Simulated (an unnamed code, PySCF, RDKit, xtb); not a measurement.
# InSiH3Cl2: which of the isomers drawn lies lowest?, part 2 of 2

A sample of isomers of InSiH3Cl2 is drawn. Aim: find which of them has the lowest free energy at 298.15 K, then its properties. The sample is small against all isomers, and the most stable one of this formula need not be in it.

xtb, the unnamed code and PySCF; isolated molecules.

### Step 11. c986d at MP2/def2-TZVPP

The input, input.yaml:

```yaml
crystal:
  periodic: [false, false, false]
  atoms:
    - {symbol: Cl, position_ang: [0.894344, 2.114387, 0.642744]}
    - {symbol: Cl, position_ang: [-1.830147, 1.970035, -2.095043]}
    - {symbol: In, position_ang: [-0.361912, 0.708573, -0.761549]}
    - {symbol: Si, position_ang: [-0.167032, -1.844317, -0.806367]}
    - {symbol: H, position_ang: [1.267556, -2.221076, -0.653743]}
    - {symbol: H, position_ang: [-0.961439, -2.382302, 0.336760]}
    - {symbol: H, position_ang: [-0.709967, -2.356178, -2.096691]}
basis:
  gaussian: {orbitals: def2-TZVPP}
correlation: {method: mp2, frozen_orbitals: {H: 0, Si: 5, In: 4, Cl: 5}}
```

The run is started by

```console
dft run input.yaml --threads 2 --pin off --max-ram 5220MiB --events-out events.jsonl --progress --plain --runs-dir runs
```

Output:

```text
Warning: RAYON_NUM_THREADS=2 ignored (pool sized by the plan → 2); use --threads N
Functional definition: HF
  name "HF"
  exchange = exact_x
  correlation = 0
1445 factors; integrals over basis functions are off by at most 8.3e-4 eV
mean field evaluation 1: about -38067.8413 eV, gradient 2.3e1 eV
mean field evaluation 2: about -38067.9038 eV, gradient 2.3e1 eV
mean field evaluation 4: about -38069.9848 eV, gradient 2.5e0 eV
mean field evaluation 8: about -38070.0267 eV, gradient 2.1e-1 eV
mean field -38070.02683289 eV, -1399.0476813177 hartree, gradient 4.5e-6 eV, S^2 0.000000; 0 other end points of the search recorded, 0 dependent functions left out
19 core orbitals not correlated: weight in the atoms' cores, before any rotation towards them, 1.000 or more for the frozen orbitals, at most 0.000 for the correlated occupied ones
reference -38070.02683289 eV, -1399.0476813177 hartree; 17, 17 occupied and 182, 182 virtual orbitals, 1445 factors
second order -21.15729417 eV of doubles, -0.00000000 eV of singles
Total energy: -38091.18412706 eV, -1399.8251975374 hartree
```

It took 3.9 s on 2 threads of Arm Neoverse V2, shared host.

### Step 12. c049d at CCSD(T)/def2-SVP

The input, input.yaml:

```yaml
crystal:
  periodic: [false, false, false]
  atoms:
    - {symbol: Cl, position_ang: [0.749903, -2.357648, 1.019812]}
    - {symbol: Cl, position_ang: [-1.466883, 1.603762, -2.689715]}
    - {symbol: In, position_ang: [-0.838040, 0.699858, -0.587657]}
    - {symbol: Si, position_ang: [0.223997, -1.629477, -0.858766]}
    - {symbol: H, position_ang: [1.456308, -1.567235, -1.697813]}
    - {symbol: H, position_ang: [-0.732751, -2.590332, -1.481558]}
    - {symbol: H, position_ang: [-1.200710, 1.751041, 0.724771]}
basis:
  gaussian:
    orbitals: def2-SVP
correlation:
  method: ccsd_t
  frozen_orbitals: {H: 0, Si: 5, In: 4, Cl: 5}
```

The run is started by

```console
dft run input.yaml --threads 2 --pin off --max-ram 5220MiB --events-out events.jsonl --progress --plain --runs-dir runs
```

Output, cut to the lines that bear on the results:

```text
Warning: RAYON_NUM_THREADS=2 ignored (pool sized by the plan → 2); use --threads N
Functional definition: HF
  name "HF"
[...]
978 factors; integrals over basis functions are off by at most 8.2e-4 eV
[...]
mean field -38057.89447241 eV, -1398.6018252938 hartree, gradient 2.8e-6 eV, S^2 0.000000; 0 other end points of the search recorded, 0 dependent functions left out
19 core orbitals not correlated: weight in the atoms' cores, before any rotation towards them, 1.000 or more for the frozen orbitals, at most 0.000 for the correlated occupied ones
reference -38057.89447241 eV, -1398.6018252938 hartree; 17, 17 occupied and 59, 59 virtual orbitals, 978 factors
second order -11.99455923 eV of doubles, -0.00000000 eV of singles
cycle   1  -13.02353848 eV  change    -1.0e0 eV  update   8.6e-2
[...]
cycle   9  -13.44691861 eV  change   -9.2e-6 eV  update   2.1e-5
perturbative correction -0.32721442 eV, -0.0120249080 hartree
Total energy: -38071.66860544 eV, -1399.1080153461 hartree
```

Wall time 4.5 s (2 threads of Arm Neoverse V2, shared host).

### Step 13. Putting it together

Energies in kcal/mol from c986d; G adds the thermal terms to the CCSD(T)/def2-SVP + MP2/def2-TZVPP - MP2/def2-SVP energy. The columns left of the relaxed level are at the tight-binding geometries.

| label | SMILES | spin | GFN2-xTB | HF/STO-3G | r2SCAN-D4/def2-SVP | PBE0-D4/def2-SVP | HF/def2-SVP | MP2/def2-SVP | CCSD(T)/def2-SVP + MP2/def2-TZVPP - MP2/def2-SVP | G | share at equilibrium | T1 |
| --- | --- | --- | --- | --- | --- | --- | --- | --- | --- | --- | --- | --- |
| c986d | [SiH3][In]([Cl])[Cl] | singlet | 0.0 | 0.0 | 0.0 | 0.0 | 0.0 | 0.0 | 0.0 | 0.0 | 100.0 % | 0.011 |
| c049d | Cl[SiH2][InH][Cl] | singlet | 20.2 | 30.8 | 14.2 | 11.0 | 13.6 | 13.6 | 9.7 | 8.7 | < 0.1 % | 0.011 |

Lowest found: c986d, `[SiH3][In]([Cl])[Cl]`, a singlet of point group C1. Bond lengths: Cl1–In3 2.351 Å, Cl2–In3 2.351 Å, In3–Si4 2.561 Å, Si4–H5 1.491 Å, Si4–H6 1.492 Å, Si4–H7 1.491 Å. Angles: Cl1–In3–Cl2 110.6°, Cl1–In3–Si4 124.5°, Cl2–In3–Si4 124.9°, In3–Si4–H5 108.9°, In3–Si4–H6 107.8°, In3–Si4–H7 109.3°, H5–Si4–H6 110.0°, H5–Si4–H7 110.6°, H6–Si4–H7 110.2°.

```xyz
7

Cl    0.8943    2.1144    0.6427
Cl   -1.8301    1.9700   -2.0950
In   -0.3619    0.7086   -0.7615
Si   -0.1670   -1.8443   -0.8064
H     1.2676   -2.2211   -0.6537
H    -0.9614   -2.3823    0.3368
H    -0.7100   -2.3562   -2.0967
```

### Step 14. Density, orbitals and dipole (PBE0/def2-TZVPD)

The input, input.yaml:

```yaml
basis:
  gaussian:
    orbitals: def2-TZVPD
crystal:
  periodic: [false, false, false]
  atoms:
    - {symbol: Cl, position_ang: [0.894344, 2.114387, 0.642744]}
    - {symbol: Cl, position_ang: [-1.830147, 1.970035, -2.095043]}
    - {symbol: In, position_ang: [-0.361912, 0.708573, -0.761549]}
    - {symbol: Si, position_ang: [-0.167032, -1.844317, -0.806367]}
    - {symbol: H, position_ang: [1.267556, -2.221076, -0.653743]}
    - {symbol: H, position_ang: [-0.961439, -2.382302, 0.336760]}
    - {symbol: H, position_ang: [-0.709967, -2.356178, -2.096691]}
hamiltonian:
  xc: {name: PBE0}
output:
  forces: true
  orbitals: {seedname: orbitals}
```

The run is started by

```console
dft run input.yaml --threads 2 --pin off --max-ram 5220MiB --events-out events.jsonl --progress --plain --runs-dir runs
```

Output, cut to the lines that bear on the results:

```text
Warning: RAYON_NUM_THREADS=2 ignored (pool sized by the plan → 2); use --threads N
Functional definition: PBE0
  name "PBE0"
[...]
1578 factors; their error is unknown
[...]
mean field -38138.21606850 eV, -1401.5535895060 hartree, gradient 4.7e-5 eV, S^2 0.000000; 0 other end points of the search recorded, 0 dependent functions left out
[...]
reference -38138.21612392 eV, -1401.5535915429 hartree; 36, 36 occupied and 182, 182 virtual orbitals, 1578 factors
Total energy: -38138.21612392 eV, -1401.5535915429 hartree
Atom 0 at     0.894344     2.114387     0.642744 Å, force    -0.151038    -0.161092    -0.167888 eV/Å
Atom 1 at    -1.830147     1.970035    -2.095043 Å, force     0.175755    -0.143321     0.160534 eV/Å
Atom 2 at    -0.361912     0.708573    -0.761549 Å, force    -0.021869     0.269820     0.005686 eV/Å
Atom 3 at    -0.167032    -1.844317    -0.806367 Å, force     0.006884    -0.132301     0.005966 eV/Å
Atom 4 at     1.267556    -2.221076    -0.653743 Å, force    -0.133923     0.046961    -0.015918 eV/Å
Atom 5 at    -0.961439    -2.382302     0.336760 Å, force     0.073393     0.061362    -0.107381 eV/Å
Atom 6 at    -0.709967    -2.356178    -2.096691 Å, force     0.050797     0.058570     0.119000 eV/Å
Dipole moment:     0.067400    -0.839275    -0.024705 e Å
```

Wall time 8.4 s (2 threads of Arm Neoverse V2, shared host); peak memory 0.72 GiB.

### Step 15. Frequencies after a tight-binding relaxation (GFN2-xTB)

The input, start.xyz:

```xyz
7
c986d
Cl     0.894344     2.114387     0.642744
Cl    -1.830147     1.970035    -2.095043
In    -0.361912     0.708573    -0.761549
Si    -0.167032    -1.844317    -0.806367
H      1.267556    -2.221076    -0.653743
H     -0.961439    -2.382302     0.336760
H     -0.709967    -2.356178    -2.096691
```

The run is started by

```console
xtb start.xyz --gfn 2 --ohess tight
```

Output, cut to the lines that bear on the results:

```text
* xtb version 6.7.1
[...]
          :  # basis functions                  43          :
[...]
          :  # electrons                        24          :
[...]
          :  Hamiltonian                  GFN2-xTB          :
[...]
          :  net charge                          0          :
          :  unpaired electrons                  0          :
[...]
   *** convergence criteria satisfied after 15 iterations ***
[...]
   *** GEOMETRY OPTIMIZATION CONVERGED AFTER 7 ITERATIONS ***
[...]
   *** convergence criteria satisfied after 3 iterations ***
[...]
         ::                     SUMMARY                     ::
         :::::::::::::::::::::::::::::::::::::::::::::::::::::
         :: total energy             -13.703408196583 Eh    ::
         :: gradient norm              0.000176908925 Eh/a0 ::
         :: HOMO-LUMO gap              3.104120730942 eV    ::
         ::.................................................::
         :: SCC energy               -13.736600967849 Eh    ::
         :: -> isotropic ES            0.037081734907 Eh    ::
         :: -> anisotropic ES         -0.000923221625 Eh    ::
         :: -> anisotropic XC          0.000660685879 Eh    ::
         :: -> dispersion             -0.004921012178 Eh    ::
         :: repulsion energy           0.033192771266 Eh    ::
         :: add. restraining           0.000000000000 Eh    ::
         :: total charge              -0.000000000000 e     ::
         :::::::::::::::::::::::::::::::::::::::::::::::::::::
[...]
        12        2.0000           -0.3957481             -10.7689 (HOMO)
        13                         -0.2816737              -7.6647 (LUMO)
[...]
     #   Z          covCN         q      C6AA      α(0)
     1  17          0.785    -0.239   106.565    15.791
     2  17          0.785    -0.238   106.538    15.789
     3  49          2.487     0.120   283.018    32.182
     4  14          3.666     0.470    98.131    18.985
     5   1          0.917    -0.037     3.798     3.048
     6   1          0.916    -0.040     3.863     3.074
     7   1          0.917    -0.036     3.769     3.036
[...]
          | TOTAL ENERGY              -13.703408196593 Eh   |
          | TOTAL ENTHALPY            -13.669699966583 Eh   |
          | TOTAL FREE ENERGY         -13.715226278529 Eh   |
          | GRADIENT NORM               0.000176988304 Eh/α |
[...]
```

### Step 16. Electronic excitations (TD-CAM-B3LYP/def2-SVPD)

An in-house driver calls PySCF's response routines at TD-CAM-B3LYP/def2-SVPD; it has no typed input.

Output:

```text
coarse grid: 34552 points
cycle   1  E = -1400.6830084869  dE = -2.064e+01  |g| = 1.868e+00  |ddm| = 1.342e+01
cycle   2  E = -1400.7613411725  dE = -7.833e-02  |g| = 1.994e+00  |ddm| = 7.213e+00
cycle   3  E = -1401.5700886713  dE = -8.087e-01  |g| = 7.740e-02  |ddm| = 2.337e+00
cycle   4  E = -1401.5723659762  dE = -2.277e-03  |g| = 4.379e-02  |ddm| = 2.274e-01
cycle   5  E = -1401.5729092138  dE = -5.432e-04  |g| = 9.092e-03  |ddm| = 7.348e-02
cycle   6  E = -1401.5729445507  dE = -3.534e-05  |g| = 2.269e-03  |ddm| = 1.907e-02
cycle   7  E = -1401.5729470986  dE = -2.548e-06  |g| = 3.753e-04  |ddm| = 4.380e-03
final grid: 65584 points
cycle   8  E = -1401.5728402857  dE = -1.058e-07  |g| = 2.249e-04  |ddm| = 1.510e-03
cycle   9  E = -1401.5728402978  dE = -1.215e-08  |g| = 1.396e-04  |ddm| = 4.967e-04
cycle  10  E = -1401.5728403043  dE = -6.488e-09  |g| = 2.809e-05  |ddm| = 2.059e-04
cycle  11  E = -1401.5728403046  dE = -2.728e-10  |g| = 8.287e-06  |ddm| = 5.163e-05
converged SCF energy = -1401.5728403046

Static polarisability (au): isotropic 98.012, principal 71.451 101.716 120.870

Singlet excitations
state   eV       nm        f      main configurations
  1   5.1153    242.4   0.01380   H->L 0.98
  2   5.5947    221.6   0.00002   H-1->L 0.98
  3   5.7386    216.1   0.31096   H->L+1 0.84
  4   5.7740    214.7   0.00670   H-1->L+1 0.74, H-2->L 0.20
  5   5.9085    209.8   0.00029   H-2->L+1 0.92
  6   5.9935    206.9   0.02547   H-2->L 0.68, H-1->L+1 0.15
  7   6.2703    197.7   0.01076   H-3->L+1 0.64, H-4->L 0.29
  8   6.3493    195.3   0.02245   H-4->L 0.40, H-3->L 0.37, H-3->L+1 0.12

Triplet excitations (Tamm-Dancoff, eV): 4.5511 4.7124 5.4155
```

The roots found:

| excited state | energy (eV) | strength |
| --- | --- | --- |
| 1 | 5.115 | 0.0138 |
| 2 | 5.595 | 0.0000 |
| 3 | 5.739 | 0.3110 |
| 4 | 5.774 | 0.0067 |
| 5 | 5.909 | 0.0003 |
| 6 | 5.994 | 0.0255 |
| 7 | 6.270 | 0.0108 |
| 8 | 6.349 | 0.0225 |

### Step 17. The cation at the same geometry (PBE0/def2-TZVPD)

Changes to input.yaml since step 14:

```diff
@@ -1,4 +1 @@
-basis:
-  gaussian:
-    orbitals: def2-TZVPD
 crystal:
@@ -13,6 +10,6 @@
     - {symbol: H, position_ang: [-0.709967, -2.356178, -2.096691]}
-hamiltonian:
-  xc: {name: PBE0}
-output:
-  forces: true
-  orbitals: {seedname: orbitals}
+basis:
+  gaussian: {orbitals: def2-TZVPD}
+hamiltonian: {xc: pbe0}
+total_charge: 1
+magnetization: {spin_polarized: true, initial_magnetization: 1}
```

The run is started by

```console
dft run input.yaml --threads 2 --pin off --max-ram 5220MiB --events-out events.jsonl --progress --plain --runs-dir runs
```

Output:

```text
Warning: RAYON_NUM_THREADS=2 ignored (pool sized by the plan → 2); use --threads N
Functional definition: PBE0
  name "PBE0"
  parameter a = 0.25
  parameter kappa = 0.804
  parameter beta = 0.06672455060314922
  exchange = (1 - a)*pbe_x(kappa = kappa, mu = beta*pi^2/3) + a*exact_x
  correlation = pbe_c(beta = beta)
1578 factors; their error is unknown
mean field evaluation 1: about -38123.6242 eV, gradient 2.8e1 eV
mean field evaluation 2: about -38108.6806 eV, gradient 5.9e1 eV
mean field evaluation 4: about -38127.9084 eV, gradient 3.8e0 eV
mean field evaluation 8: about -38128.0014 eV, gradient 2.0e-1 eV
mean field evaluation 16: about -38128.0970 eV, gradient 8.9e-4 eV
mean field evaluation 32: about -38127.5765 eV, gradient 5.8e0 eV
mean field -38128.09700003 eV, -1401.1817205987 hartree, gradient 1.1e-5 eV, S^2 0.760763; 6 other end points of the search recorded, 0 dependent functions left out
reference -38128.09704966 eV, -1401.1817224224 hartree; 36, 35 occupied and 182, 183 virtual orbitals, 1578 factors
Total energy: -38128.09704966 eV, -1401.1817224224 hartree
```

Wall time 23 s (2 threads of Arm Neoverse V2, shared host); peak memory 0.92 GiB.

Difference from the parent: 10.12 eV.

### Step 18. The anion at the same geometry (PBE0/def2-TZVPD)

The input, input.yaml:

```yaml
crystal:
  periodic: [false, false, false]
  atoms:
    - symbol: Cl
      position_ang: [0.894344, 2.114387, 0.642744]
    - symbol: Cl
      position_ang: [-1.830147, 1.970035, -2.095043]
    - symbol: In
      position_ang: [-0.361912, 0.708573, -0.761549]
    - symbol: Si
      position_ang: [-0.167032, -1.844317, -0.806367]
    - symbol: H
      position_ang: [1.267556, -2.221076, -0.653743]
    - symbol: H
      position_ang: [-0.961439, -2.382302, 0.336760]
    - symbol: H
      position_ang: [-0.709967, -2.356178, -2.096691]
basis:
  gaussian: {orbitals: def2-TZVPD}
magnetization: {spin_polarized: true, initial_magnetization: 1}
scf: {lower_state_search: "off"}
hamiltonian: {xc: pbe0}
total_charge: -1
```

The run is started by

```console
dft run input.yaml --threads 2 --pin off --max-ram 5220MiB --events-out events.jsonl --progress --plain --runs-dir runs
```

Output, cut to the lines that bear on the results:

```text
Warning: RAYON_NUM_THREADS=2 ignored (pool sized by the plan → 2); use --threads N
Functional definition: PBE0
  name "PBE0"
[...]
1578 factors; their error is unknown
[...]
mean field -38138.97077492 eV, -1401.5813244554 hartree, gradient 1.5e-6 eV, S^2 0.755118; 0 other end points of the search recorded, 0 dependent functions left out
reference -38138.97082667 eV, -1401.5813263570 hartree; 37, 36 occupied and 181, 182 virtual orbitals, 1578 factors
Total energy: -38138.97082667 eV, -1401.5813263570 hartree
Checks for a lower state left out: stability, starts, cluster_reference, orbital_swaps, neighbouring_geometries, increment
```

It took 14 s on 2 threads of Arm Neoverse V2, shared host; peak memory 0.98 GiB.

Parent less the species with the added electron: 0.75 eV.

### Step 19. The triplet at the same geometry (PBE0/def2-TZVPD)

Changes to input.yaml since step 18:

```diff
@@ -1 +1,4 @@
+basis:
+  gaussian:
+    orbitals: def2-TZVPD
 crystal:
@@ -17,7 +20,6 @@
       position_ang: [-0.709967, -2.356178, -2.096691]
-basis:
-  gaussian: {orbitals: def2-TZVPD}
-magnetization: {spin_polarized: true, initial_magnetization: 1}
-scf: {lower_state_search: "off"}
-hamiltonian: {xc: pbe0}
-total_charge: -1
+hamiltonian:
+  xc: pbe0
+magnetization:
+  spin_polarized: true
+  initial_magnetization: 2
```

The run is started by

```console
dft run input.yaml --threads 2 --pin off --max-ram 5220MiB --events-out events.jsonl --progress --plain --runs-dir runs
```

Output:

```text
Warning: RAYON_NUM_THREADS=2 ignored (pool sized by the plan → 2); use --threads N
Functional definition: PBE0
  name "PBE0"
  parameter a = 0.25
  parameter kappa = 0.804
  parameter beta = 0.06672455060314922
  exchange = (1 - a)*pbe_x(kappa = kappa, mu = beta*pi^2/3) + a*exact_x
  correlation = pbe_c(beta = beta)
1578 factors; their error is unknown
mean field evaluation 1: about -38132.0611 eV, gradient 1.7e1 eV
mean field evaluation 2: about -38130.3613 eV, gradient 2.5e1 eV
mean field evaluation 4: about -38133.5304 eV, gradient 1.0e0 eV
mean field evaluation 8: about -38133.5354 eV, gradient 1.2e-1 eV
mean field evaluation 16: about -38133.7163 eV, gradient 1.5e-1 eV
mean field evaluation 32: about -38133.7475 eV, gradient 1.9e-1 eV
mean field -38133.82502605 eV, -1401.3922216725 hartree, gradient 5.4e-6 eV, S^2 2.006509; 7 other end points of the search recorded, 0 dependent functions left out
reference -38133.82508511 eV, -1401.3922238427 hartree; 37, 35 occupied and 181, 183 virtual orbitals, 1578 factors
Total energy: -38133.82508511 eV, -1401.3922238427 hartree
```

Wall time 39 s (2 threads of Arm Neoverse V2, shared host); peak memory 1 GiB.

It lies 4.39 eV above the singlet.

### Step 20. Outcome

This closing draws on all 2 parts.

| quantity | value |
| --- | --- |
| lowest structure found | [SiH3][In]([Cl])[Cl], singlet, C1 |
| next finalist | Cl[SiH2][InH][Cl], singlet, 8.7 kcal/mol higher in G |
| share at equilibrium, among the finalists | 100.0 % |
| funnel | 9 starts, 5 minima at GFN2-xTB, 6 screening runs, 1 rescued, 3 relaxed, 2 ranked |
| harmonic wavenumbers, lowest and highest (PBE0-D4/def2-SVP) | 6i and 2263 cm⁻¹ |
| rotational constants, same geometry | 0.06224, 0.04941, 0.02782 cm⁻¹ |
| dipole moment (PBE0/def2-TZVPD) | 4.05 D |
| HOMO energy (PBE0/def2-TZVPD) | -8.35 eV |
| LUMO energy (PBE0/def2-TZVPD) | -2.24 eV |
| HOMO–LUMO gap (PBE0/def2-TZVPD) | 6.11 eV |
| lowest excitation (TD-CAM-B3LYP/def2-SVPD) | 5.12 eV (f = 0.014) |
| strongest of the states computed, same level | 5.74 eV (f = 0.311) |
| lowest triplet excitation, same level, Tamm-Dancoff | 4.55 eV |
| vertical ionisation energy | 10.12 eV |
| vertical electron affinity | 0.75 eV |
| vertical triplet less singlet | +4.39 eV |

What this shows: `[SiH3][In]([Cl])[Cl]` comes out lowest. Among the finalists first place is clear (8.7 kcal/mol); structures outside the list aren't covered. GFN2-xTB, HF/STO-3G, r2SCAN-D4/def2-SVP, PBE0-D4/def2-SVP, HF/def2-SVP and MP2/def2-SVP already put its bonding pattern lowest among the structures in one piece. Spin-orbit coupling, which matters for elements this heavy, is left out. One minimum inside the window was never screened. Lowest found is not proven lowest: the search is finite, and each finalist counts with one conformer. Only 3 drawn patterns were tried, so whole families of isomers are missing, and the result ranks this sample alone.
